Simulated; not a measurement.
# SrH4Pb: one candidate structure, part 2 of 3

Where does SrH4Pb go from the start given, zircon type (I4_1/amd, No. 141)?

DFT r2SCAN, scalar-relativistic, plane waves, PAW.

### 3 A loose first relaxation

Input file input.yaml:

```yaml
crystal:
  lattice:
    - [-3.8049877382, 3.8049877382, 3.4456834288]
    - [3.8049877382, -3.8049877382, 3.4456834288]
    - [3.8049877382, 3.8049877382, -3.4456834288]
  atoms:
    - { symbol: Sr, position: [0.75, 0.25, 0.5] }
    - { symbol: Sr, position: [0.0, 0.0, 0.0] }
    - { symbol: H, position: [0.1368, 0.3211, 0.8157] }
    - { symbol: H, position: [0.0711, 0.7554, 0.6843] }
    - { symbol: H, position: [0.5054, 0.3211, 0.1843] }
    - { symbol: H, position: [0.0711, 0.3868, 0.3157] }
    - { symbol: H, position: [0.6132, 0.9289, 0.6843] }
    - { symbol: H, position: [0.6789, 0.8632, 0.1843] }
    - { symbol: H, position: [0.2446, 0.9289, 0.3157] }
    - { symbol: H, position: [0.6789, 0.4946, 0.8157] }
    - { symbol: Pb, position: [0.25, 0.75, 0.5] }
    - { symbol: Pb, position: [0.5, 0.5, 0.0] }
basis:
  ecutwfc: 500
kpoints:
  mp_grid: { grid: [4, 4, 4] }
hamiltonian:
  xc: r2scan
scf:
  occupations: { method: gaussian, width: 0.1 }
  lower_state_search: "off"
output:
  forces: true
  stress: true
  eigenvalues: true
relax:
  adjacent_minimum: "off"
  f_tol: 0.04
  max_steps: 70
  cell: { stress_tol: 0.4 }
```

The run is started by

```bash
$ dft run input.yaml --threads 1 --pin off --max-ram 2560MiB --backend cpu --events-out ev --progress --plain --runs-dir out
```

Log:

```text
Warning: RAYON_NUM_THREADS=1 ignored (pool sized by the plan → 1); use --threads N
Engine: dft, aarch64-unknown-linux-gnu
Pseudopotentials: kind: paw
Pseudopotential: Sr, paw, valence charge 10, recommended cutoff 500 eV (meta_gga), Sr.paw
Pseudopotential: H, paw, valence charge 1, recommended cutoff 500 eV (meta_gga), H.paw
Pseudopotential: Pb, paw, valence charge 14, recommended cutoff 500 eV (meta_gga), Pb.paw
Functional definition: r2SCAN
  parameter k0 = 0.174
  parameter k1 = 0.065
  parameter a1 = 4.9479
  exchange = r2scan_x(k0 = k0, k1 = k1, a1 = a1)
  correlation = r2scan_c
Crystal: 12 atoms, lattice volume = 199.545 Å³
Basis set: ecut = 500 eV, 5065 PW (Γ), exchange–correlation on 192×192×192 points (64 copies of the dense FFT grid, shifted against one another)
Bands: 40, of which v1, the nominal top of the filled ones, is band 28 counted from 1 (27 counted from 0)
Symmetry: 16 space group operations
Space group: I41/amd (ITA 141), of the structure as read, at distance tolerance 5.8e-5 Å
k-points: 13 of 64
Non-local potential: Sr, projectors of the file, l = 0: 3, l = 1: 2, l = 2: 2
Non-local potential: H, projectors of the file, l = 0: 2, l = 1: 1
Non-local potential: Pb, projectors of the file, l = 0: 2, l = 1: 2, l = 2: 2, l = 3: 2
PAW form: soft (Blöchl's): semilocal exchange-correlation on the pseudo side does not see the compensation charge
PAW frozen core: Sr, regenerated for the run's functional (the file was generated under x = pbe(κ = 0.804, μ = 0.2195149727645171), c = pbe(β = 0.06672455060314922))
PAW frozen core: Pb, regenerated for the run's functional (the file was generated under x = pbe(κ = 0.804, μ = 0.2195149727645171), c = pbe(β = 0.06672455060314922))
PAW one-centre angular grid: Sr, 302 points (default); XC on 160 Gauss nodes
PAW one-centre angular grid: H, 302 points (default); XC on 160 Gauss nodes
PAW one-centre angular grid: Pb, 590 points (default); XC on 160 Gauss nodes
Initial density: superposition of atomic densities (neutral atoms: chi_scale 0, normalization atom), corrected by the library's trained network
Initial wavefunctions: pseudopotential atomic-orbital guess
Functional: x = r2scan, c = r2scan; τ floored in thin density (d = 2e-4 eV/Å³)
SCF iter   1: F=-31076.478488 eV  HF=-31076.478448 eV  |F-HF|=4.04e-5  |Δ(HF+E_count)|=         —  Δρ=5.76e-3  dr2=8.51e-2  dr2_τ=4.30e-2  ethr=1.77e-3  ⟨swp⟩=12.5  Hψ=3678  notcnv=0  defer=6
preconditioner: auto → Resta (q_TF=auto, 2.208 Å⁻¹)  ε∞=2.9  [insulator: Δε(μ)=0.127 eV  Ē_g=8.432 eV  σ=0.100 eV  W_gap=0.53  n_scr=42 (ndim 8)  ℏωp=11.6 eV  f_vac=0.000  D(μ)=2.86/eV (n_scr^D=12)  ε∞_Penn≈2.9]
SCF iter   2: F=-31076.514177 eV  HF=-31076.513622 eV  |F-HF|=5.54e-4  |Δ(HF+E_count)|=   3.52e-2  Δρ=3.10e-3  dr2=2.33e-2  dr2_τ=6.00e-4  ethr=1.52e-4  ⟨swp⟩=2.5  Hψ=1145  notcnv=0  defer=47
SCF iter   3: F=-31076.518305 eV  HF=-31076.517469 eV  |F-HF|=8.36e-4  |Δ(HF+E_count)|=   3.85e-3  Δρ=7.63e-4  dr2=1.08e-3  dr2_τ=6.97e-5  ethr=4.17e-5  ⟨swp⟩=2.8  Hψ=841  notcnv=0  defer=47
SCF iter   4: F=-31076.518493 eV  HF=-31076.518417 eV  |F-HF|=7.58e-5  |Δ(HF+E_count)|=   9.48e-4  Δρ=2.50e-4  dr2=1.01e-4  dr2_τ=3.93e-6  ethr=1.92e-6  ⟨swp⟩=2.4  Hψ=825  notcnv=0  defer=47
SCF iter   5: F=-31076.518511 eV  HF=-31076.518510 eV  |F-HF|=1.63e-6  |Δ(HF+E_count)|=   9.25e-5  Δρ=2.89e-5  dr2=1.64e-6  dr2_τ=1.33e-7  ethr=1.80e-7  ⟨swp⟩=2.6  Hψ=878  notcnv=0  defer=47
SCF iter   6: F=-31076.518395 eV  HF=-31076.518395 eV  |F-HF|=8.79e-8  |Δ(HF+E_count)|=   1.15e-4  Δρ=7.33e-6  dr2=9.37e-8  dr2_τ=6.10e-9  ethr=1.79e-10  ⟨swp⟩=14.9  Hψ=3501  notcnv=0
SCF iter   7: F=-31076.518395 eV  HF=-31076.518395 eV  |F-HF|=3.25e-9  |Δ(HF+E_count)|=   1.01e-7  Δρ=1.16e-6  dr2=2.76e-9  dr2_τ=7.31e-11  ethr=1.67e-10  ⟨swp⟩=3.9  Hψ=1949  notcnv=0
SCF 1 converged in 7 iterations: F = -31076.518395 eV  dr2 = 2.76e-9
relax step   1: F+E_penalty+E_count = -31076.51839538 eV  Δ(F+E_penalty+E_count) = +0.000e0 eV  max|allowed force component| = 1.129e0 eV/Å  Δτ_max = 0.0000 Å  P = +7.394 GPa  Ω = 199.545 Å³  (7 SCF iters, dr2 threshold 1.00e-7 eV, accepted)
Crystal: 12 atoms, lattice volume = 220.199 Å³
Basis set: ecut = 500 eV, 5585 PW (Γ), exchange–correlation on 192×192×192 points (64 copies of the dense FFT grid, shifted against one another)
Initial density: handed on by an earlier stage of this run
Initial wavefunctions: those handed on with the density
iter 1 solved again at ethr=7.63e-4 eV; its pass at ethr=3.10e-3 eV (dr2=4.27e-1 eV) is discarded
SCF iter   1: F=-31078.386284 eV  HF=-31077.924739 eV  |F-HF|=4.62e-1  |Δ(HF+E_count)|=         —  Δρ=1.55e-2  dr2=4.22e-1  dr2_τ=2.72e-1  ethr=7.63e-4  ⟨swp⟩=1.3  Hψ=3536  notcnv=0
preconditioner: auto → Resta (q_TF=auto, 2.172 Å⁻¹)  ε∞=2.3  [insulator: Δε(μ)=0.125 eV  Ē_g=16.103 eV  σ=0.100 eV  W_gap=0.61  n_scr=42 (ndim 8)  ℏωp=18.0 eV  f_vac=0.035  D(μ)=0.68/eV (n_scr^D=0)  ε∞_Penn≈2.3]
SCF iter   2: F=-31078.518307 eV  HF=-31078.510655 eV  |F-HF|=7.65e-3  |Δ(HF+E_count)|=   5.86e-1  Δρ=7.32e-3  dr2=6.39e-2  dr2_τ=2.61e-3  ethr=7.53e-4  ⟨swp⟩=4.4  Hψ=1195  notcnv=0
preconditioner: auto → Kerker (q_TF=auto, 2.172 Å⁻¹)  [metal: Δε(μ)=0.073 eV  Ē_g=16.151 eV  σ=0.100 eV  W_gap=0.38  n_scr=42 (ndim 8)  ℏωp=18.0 eV  f_vac=0.036  D(μ)=0.91/eV (n_scr^D=0)]
SCF iter   3: F=-31078.521561 eV  HF=-31078.519853 eV  |F-HF|=1.71e-3  |Δ(HF+E_count)|=   9.20e-3  Δρ=2.52e-3  dr2=8.65e-3  dr2_τ=2.64e-4  ethr=1.14e-4  ⟨swp⟩=1.1  Hψ=573  notcnv=0
SCF iter   4: F=-31078.522298 eV  HF=-31078.522639 eV  |F-HF|=3.40e-4  |Δ(HF+E_count)|=   2.79e-3  Δρ=3.19e-4  dr2=8.00e-4  dr2_τ=5.91e-6  ethr=1.54e-5  ⟨swp⟩=2.8  Hψ=858  notcnv=0
SCF iter   5: F=-31078.522473 eV  HF=-31078.522496 eV  |F-HF|=2.31e-5  |Δ(HF+E_count)|=   1.43e-4  Δρ=9.18e-5  dr2=6.29e-5  dr2_τ=1.42e-6  ethr=1.43e-6  ⟨swp⟩=2.0  Hψ=624  notcnv=0
SCF iter   6: F=-31078.522490 eV  HF=-31078.522490 eV  |F-HF|=3.95e-8  |Δ(HF+E_count)|=   5.74e-6  Δρ=3.54e-5  dr2=5.99e-6  dr2_τ=9.76e-8  ethr=1.12e-7  ⟨swp⟩=2.0  Hψ=652  notcnv=0
SCF iter   7: F=-31078.522491 eV  HF=-31078.522491 eV  |F-HF|=6.76e-8  |Δ(HF+E_count)|=   1.24e-6  Δρ=8.98e-6  dr2=3.44e-7  dr2_τ=8.20e-9  ethr=2.14e-9  ⟨swp⟩=11.0  Hψ=2847  notcnv=0
SCF 2 converged in 7 iterations: F = -31078.522491 eV  dr2 = 3.44e-7
relax step   2: F+E_penalty+E_count = -31078.52249119 eV  Δ(F+E_penalty+E_count) = -2.004e0 eV  max|allowed force component| = 2.757e-1 eV/Å  Δτ_max = 0.1764 Å  P = +2.768 GPa  Ω = 220.199 Å³  energy of the carried Pulay correction = -2.571e-3 eV  (7 SCF iters, dr2 threshold 1.20e-6 eV, accepted)
Crystal: 12 atoms, lattice volume = 234.451 Å³
Basis set: ecut = 500 eV, 5945 PW (Γ), exchange–correlation on 192×192×192 points (64 copies of the dense FFT grid, shifted against one another)
iter 1 solved again at ethr=1.20e-4 eV; its pass at ethr=3.10e-3 eV (dr2=6.71e-2 eV) is discarded
SCF iter   1: F=-31078.825433 eV  HF=-31078.595660 eV  |F-HF|=2.30e-1  |Δ(HF+E_count)|=         —  Δρ=5.42e-3  dr2=6.84e-2  dr2_τ=1.00e-1  ethr=1.20e-4  ⟨swp⟩=1.8  Hψ=3388  notcnv=0
preconditioner: auto → Resta (q_TF=auto, 2.149 Å⁻¹)  ε∞=2.2  [insulator: Δε(μ)=0.376 eV  Ē_g=16.048 eV  σ=0.100 eV  W_gap=0.99  n_scr=42 (ndim 8)  ℏωp=17.5 eV  f_vac=0.063  D(μ)=0.03/eV (n_scr^D=0)  ε∞_Penn≈2.2]
SCF iter   2: F=-31078.835226 eV  HF=-31078.841286 eV  |F-HF|=6.06e-3  |Δ(HF+E_count)|=   2.46e-1  Δρ=3.02e-3  dr2=2.64e-2  dr2_τ=2.28e-4  ethr=1.20e-4  ⟨swp⟩=2.5  Hψ=1078  notcnv=0
SCF iter   3: F=-31078.837471 eV  HF=-31078.839659 eV  |F-HF|=2.19e-3  |Δ(HF+E_count)|=   1.63e-3  Δρ=1.10e-3  dr2=4.36e-3  dr2_τ=3.08e-4  ethr=4.71e-5  ⟨swp⟩=2.0  Hψ=676  notcnv=0
SCF iter   4: F=-31078.838850 eV  HF=-31078.838996 eV  |F-HF|=1.45e-4  |Δ(HF+E_count)|=   6.64e-4  Δρ=4.24e-4  dr2=5.93e-4  dr2_τ=1.94e-5  ethr=7.78e-6  ⟨swp⟩=2.0  Hψ=602  notcnv=0
SCF iter   5: F=-31078.838915 eV  HF=-31078.838909 eV  |F-HF|=6.14e-6  |Δ(HF+E_count)|=   8.70e-5  Δρ=5.77e-5  dr2=6.43e-6  dr2_τ=5.19e-7  ethr=1.06e-6  ⟨swp⟩=2.0  Hψ=614  notcnv=0
SCF iter   6: F=-31078.838916 eV  HF=-31078.838916 eV  |F-HF|=7.81e-8  |Δ(HF+E_count)|=   7.40e-6  Δρ=1.02e-5  dr2=4.11e-7  dr2_τ=2.46e-8  ethr=2.14e-9  ⟨swp⟩=10.7  Hψ=3029  notcnv=0
SCF 3 converged in 6 iterations: F = -31078.838916 eV  dr2 = 4.11e-7
relax step   3: F+E_penalty+E_count = -31078.83891602 eV  Δ(F+E_penalty+E_count) = -3.164e-1 eV  max|allowed force component| = 8.615e-2 eV/Å  Δτ_max = 0.0631 Å  P = +0.330 GPa  Ω = 234.451 Å³  energy of the carried Pulay correction = -4.203e-3 eV  (6 SCF iters, dr2 threshold 1.20e-6 eV, accepted)
[... 11 lines left out ...]
relax step   4: F+E_penalty+E_count = -31078.98502410 eV  Δ(F+E_penalty+E_count) = -1.461e-1 eV  max|allowed force component| = 9.694e-2 eV/Å  Δτ_max = 0.1200 Å  P = -0.666 GPa  Ω = 235.448 Å³  energy of the carried Pulay correction = -4.314e-3 eV  (6 SCF iters, dr2 threshold 1.20e-6 eV, accepted)
[... 10 lines left out ...]
relax step   5: F+E_penalty+E_count = -31079.01823681 eV  Δ(F+E_penalty+E_count) = -3.321e-2 eV  max|allowed force component| = 6.706e-2 eV/Å  Δτ_max = 0.0194 Å  P = -0.437 GPa  Ω = 231.654 Å³  energy of the carried Pulay correction = -3.891e-3 eV  (5 SCF iters, dr2 threshold 1.20e-6 eV, accepted)
[... 10 lines left out ...]
relax step   6: F+E_penalty+E_count = -31079.03239311 eV  Δ(F+E_penalty+E_count) = -1.416e-2 eV  max|allowed force component| = 1.032e-2 eV/Å  Δτ_max = 0.0201 Å  P = +0.082 GPa  Ω = 227.163 Å³  energy of the carried Pulay correction = -3.382e-3 eV  (5 SCF iters, dr2 threshold 5.71e-7 eV, accepted)
Basis set: ecut = 500 eV, 5755 PW (Γ), exchange–correlation on 200×200×200 points (64 copies of the dense FFT grid, shifted against one another)
Initial wavefunctions: pseudopotential atomic-orbital guess (no wavefunctions were taken with the density)
iter 1 solved again at ethr=6.62e-7 eV; its pass at ethr=3.10e-3 eV (dr2=3.71e-4 eV) is discarded
SCF iter   1: F=-31079.042185 eV  HF=-31079.041196 eV  |F-HF|=9.89e-4  |Δ(HF+E_count)|=         —  Δρ=3.62e-4  dr2=2.46e-5  dr2_τ=7.53e-5  ethr=6.62e-7  ⟨swp⟩=3.7  Hψ=4816  notcnv=0
preconditioner: auto → Resta (q_TF=auto, 2.160 Å⁻¹)  ε∞=2.2  [insulator: Δε(μ)=0.500 eV  Ē_g=16.085 eV  σ=0.100 eV  W_gap=1.00  n_scr=42 (ndim 8)  ℏωp=17.8 eV  f_vac=0.018  D(μ)=0.00/eV (n_scr^D=0)  ε∞_Penn≈2.2]
SCF iter   2: F=-31079.042200 eV  HF=-31079.041938 eV  |F-HF|=2.62e-4  |Δ(HF+E_count)|=   7.42e-4  Δρ=1.88e-4  dr2=6.65e-6  dr2_τ=1.91e-5  ethr=4.40e-8  ⟨swp⟩=2.0  Hψ=914  notcnv=0
SCF iter   3: F=-31079.042127 eV  HF=-31079.042127 eV  |F-HF|=4.12e-7  |Δ(HF+E_count)|=   1.89e-4  Δρ=8.97e-6  dr2=5.45e-8  dr2_τ=3.27e-8  ethr=1.19e-8  ⟨swp⟩=2.0  Hψ=807  notcnv=0
SCF iter   4: F=-31079.042128 eV  HF=-31079.042128 eV  |F-HF|=3.20e-8  |Δ(HF+E_count)|=   4.22e-7  Δρ=2.06e-6  dr2=7.19e-9  dr2_τ=1.77e-9  ethr=1.37e-11  ⟨swp⟩=9.9  Hψ=2899  notcnv=0
SCF 7 converged in 4 iterations: F = -31079.042128 eV  dr2 = 7.19e-9
relax step   7: F+E_penalty+E_count = -31079.04212754 eV  Δ(F+E_penalty+E_count) = -9.734e-3 eV  max|allowed force component| = 9.849e-3 eV/Å  Δτ_max = 0.0000 Å  P = +0.115 GPa  Ω = 227.163 Å³  stress off target by 3.10e-1 GPa  SCF on the basis re-selected at this cell (its energy is not comparable with the rows above)  (4 SCF iters)
basis re-selected at this cell: Δ(F+E_penalty+E_count) = -9.734e-3 eV, ΔP = +0.033 GPa vs the last step (what re-selecting the basis moved, of the pressure what is left beyond the Pulay correction that the steps carried, after the strain that the cell walked since its last selection, with what the two solves' SCF thresholds leave and, on support functions, any second-order correction that the steps lacked; it is no measure of the basis error at this ecutwfc). The dense FFT grid was sized anew with the basis: this SCF ran on 50×50×50 points, the steps before it on 48×48×48, so part of this shift can come from that change (see relax.cell in the input reference). This SCF's stress stands 3.10e-1 GPa from its target on what of the cell is left free (relax.cell.stress_tol is 4.00e-1 GPa) and its largest allowed force component is 9.85e-3 eV/Å (relax.f_tol is 4.00e-2 eV/Å): within both
SCF converged after 4 iterations
Free energy (F): -31079.042128 eV
Harris-Foulkes:  -31079.042128 eV  (|F-HF|=3.20e-8)
Internal energy: -31079.042114 eV  (E = F + TS)
E sigma→0 (E₀):  -31079.042121 eV
Entropy (-TS):   -0.000013 eV (-0.001 meV/atom)
Fermi energy:    4.060006 eV
--- Per-component energies (eV) ---
  E_band       = -549.404844
  E_kinetic    = 1169.626817
  E_local      = -4438.545833  (includes V_loc(G=0)·N_el)
  E_nonlocal   = 1114.129900
  E_hartree    = 1535.528221
  E_xc         = -814.857365
  E_vxc        = -744.384224  (∫ρ·V_xc dr)
  E_paw        = -26297.173100  (= ΣΔE_a)
  E_vpaw       = -766.086782  (= ΣTr[D̂ρ^β])
  E_aug_tail   = -0.003131  (compensation charges beyond the density's cutoff)
  E_vtau       = 44.803172  (kinetic-family band-sum trace: ∫τ·v_τ [+ j·A + Jᵃ·Aᵃ] dr)
  E_ewald      = -3349.386555
  E_core_change = 1.638932  (= ΣΔE_core)
  E_smearing   = -0.000013  (= −TS)
  E_closure    = -0.000000  (closes the sum)
  Σ components = -31079.042128   (vs F -31079.042128, Δ=0.00e0)
--- Forces (eV/Å), atoms counted from 1 ---
  atom   1  Sr     0.00000000    -0.00000000     0.00000000
  atom   2  Sr    -0.00000000    -0.00000000     0.00000000
  atom   3  H     -0.00000000    -0.00543642    -0.00984944
  atom   4  H      0.00543642    -0.00000000    -0.00984944
  atom   5  H      0.00000000     0.00543642    -0.00984944
  atom   6  H     -0.00543642    -0.00000000    -0.00984944
  atom   7  H     -0.00000000     0.00543642     0.00984944
  atom   8  H      0.00543642    -0.00000000     0.00984944
  atom   9  H      0.00000000    -0.00543642     0.00984944
  atom  10  H     -0.00543642    -0.00000000     0.00984944
  atom  11  Pb     0.00000000     0.00000000     0.00000000
  atom  12  Pb    -0.00000000     0.00000000     0.00000000
  max |Σ_I F_I| component: 4.60e-17 eV/Å
--- Stress (GPa, compression-positive) ---
        0.017075       0.000000      -0.000000
        0.000000       0.017075       0.000000
        0.000000       0.000000       0.309774
  P = ⅓ Tr σ = 0.1146 GPa (1.146 kbar)
--- Band table (eV; the first three rows and the last of 13) ---
  k-point 0: bands = ["-31.8274", "-31.8155", "-13.4107", "-13.3881", "-13.3871", "-13.3718", "-13.3453", "-13.3453", "-13.2975", "-13.2975", "-13.2514", "-13.2509", "-13.2457", "-13.2457", "-13.2418", "-13.2214", "-13.1800", "-13.1800", "-5.3398", "-4.3115", "-0.0267", "0.1717", "1.4368", "1.4368", "1.5491", "1.5491", "1.8126", "3.4940", "4.2974", "4.2974", "6.2888", "7.0203", "8.4781", "8.4781", "8.6410", "9.0434", "9.5342", "9.8263", "9.8263", "10.0977"]
  k-point 1: bands = ["-31.8256", "-31.8172", "-13.4089", "-13.3975", "-13.3866", "-13.3743", "-13.3258", "-13.3251", "-13.3012", "-13.2934", "-13.2637", "-13.2561", "-13.2522", "-13.2468", "-13.2438", "-13.2044", "-13.2017", "-13.1818", "-5.1791", "-4.4536", "0.0249", "0.1452", "0.8183", "1.0685", "1.3907", "1.4367", "2.8551", "3.5978", "4.5956", "4.7328", "7.1000", "7.3782", "7.4242", "7.5689", "8.2683", "9.1060", "9.5965", "9.8312", "9.9210", "10.1087"]
  k-point 2: bands = ["-31.8214", "-31.8214", "-13.4063", "-13.4063", "-13.3805", "-13.3805", "-13.2928", "-13.2928", "-13.2922", "-13.2922", "-13.2842", "-13.2842", "-13.2524", "-13.2524", "-13.2381", "-13.2381", "-13.1868", "-13.1868", "-4.8064", "-4.8064", "0.1039", "0.1039", "0.6403", "0.6403", "1.3283", "1.3283", "3.5809", "3.5809", "5.6470", "5.6470", "5.9229", "5.9229", "8.0715", "8.0715", "8.7995", "8.7995", "9.7102", "9.7102", "9.8997", "9.8997"]
  k-point 12: bands = ["-31.8214", "-31.8214", "-13.3945", "-13.3945", "-13.3798", "-13.3798", "-13.3466", "-13.3466", "-13.2911", "-13.2911", "-13.2578", "-13.2578", "-13.2555", "-13.2555", "-13.2334", "-13.2334", "-13.1738", "-13.1738", "-4.7982", "-4.7982", "-0.3283", "-0.3283", "0.7529", "0.7529", "2.0545", "2.0545", "3.1260", "3.1260", "5.1378", "5.1378", "7.8971", "7.8971", "8.1669", "8.1669", "8.1806", "8.1806", "8.9724", "8.9724", "9.5097", "9.5097"]
--- Relaxed structure (6 steps of the walk, 6 accepted, 1 SCFs on fresh bases) ---
  F+E_penalty+E_count = -31079.04212754 eV   max|allowed force component| = 9.849e-3 eV/Å   (the final SCF, on the basis selected at the relaxed cell)
  cell:  # Å, volume = 227.1629 Å³
    - [-3.767050130180147, 3.767050130180147, 4.001977013885083]
    - [3.767050130180147, -3.767050130180147, 4.001977013885083]
    - [3.767050130180147, 3.767050130180147, -4.001977013885083]
  atoms:
    - { symbol: Sr, position: [0.7500000000000001, 0.24999999999999997, 0.5000000000000001] }
    - { symbol: Sr, position: [1.4917048117803701e-18, 1.3017432407962734e-18, 5.698847129522639e-19] }
    - { symbol: H, position: [0.10486261085423396, 0.280775353031404, 0.82408725782283] }
    - { symbol: H, position: [0.030775353031404076, 0.706688095208574, 0.6759127421771701] }
    - { symbol: H, position: [0.456688095208574, 0.280775353031404, 0.17591274217717007] }
    - { symbol: H, position: [0.03077535303140405, 0.354862610854234, 0.32408725782282993] }
    - { symbol: H, position: [0.6451373891457659, 0.9692246469685958, 0.6759127421771701] }
    - { symbol: H, position: [0.7192246469685957, 0.8951373891457658, 0.1759127421771701] }
    - { symbol: H, position: [0.29331190479142577, 0.9692246469685958, 0.32408725782283] }
    - { symbol: H, position: [0.7192246469685959, 0.5433119047914259, 0.82408725782283] }
    - { symbol: Pb, position: [0.24999999999999997, 0.7500000000000001, 0.5000000000000001] }
    - { symbol: Pb, position: [0.5, 0.5, 5.698847129522632e-19] }
```

It took 1.8 min on 1 thread of Arm Neoverse V2, shared host; peak memory 1 GiB.

The steps of the relaxation:

```csv
step,E - E(step 1) (eV/cell),largest force component (eV/Å),pressure (GPa),volume (Å³)
1,0.0000,1.1286,7.39,199.55
2,-2.0041,0.2757,2.77,220.20
3,-2.3205,0.0861,0.33,234.45
4,-2.4666,0.0969,-0.67,235.45
5,-2.4998,0.0671,-0.44,231.65
6,-2.5140,0.0103,0.08,227.16
7,-2.5237,0.0098,0.11,227.16
```

Step 1 is the start. Step 7 repeats the geometry before it on a plane-wave basis chosen anew for that cell, so its energy need not be comparable with the rows above.

Lengths and angles in the start's conventional setting:

|  | before | after | change |
| --- | --- | --- | --- |
| a (Å) | 7.610 | 7.534 | -1.0 % |
| b (Å) | 7.610 | 7.534 | -1.0 % |
| c (Å) | 6.891 | 8.004 | +16.1 % |
| volume (Å³/atom) | 16.63 | 18.93 | +13.8 % |
| shortest distance (Å) | 1.867 | 2.199 | +17.8 % |
| space group (0.01 Å) | I4_1/amd | I4_1/amd | same |

The run keeps the 16 symmetry operations of the start, so it could not have lowered the symmetry.

(Continued in part 3 of 3.)
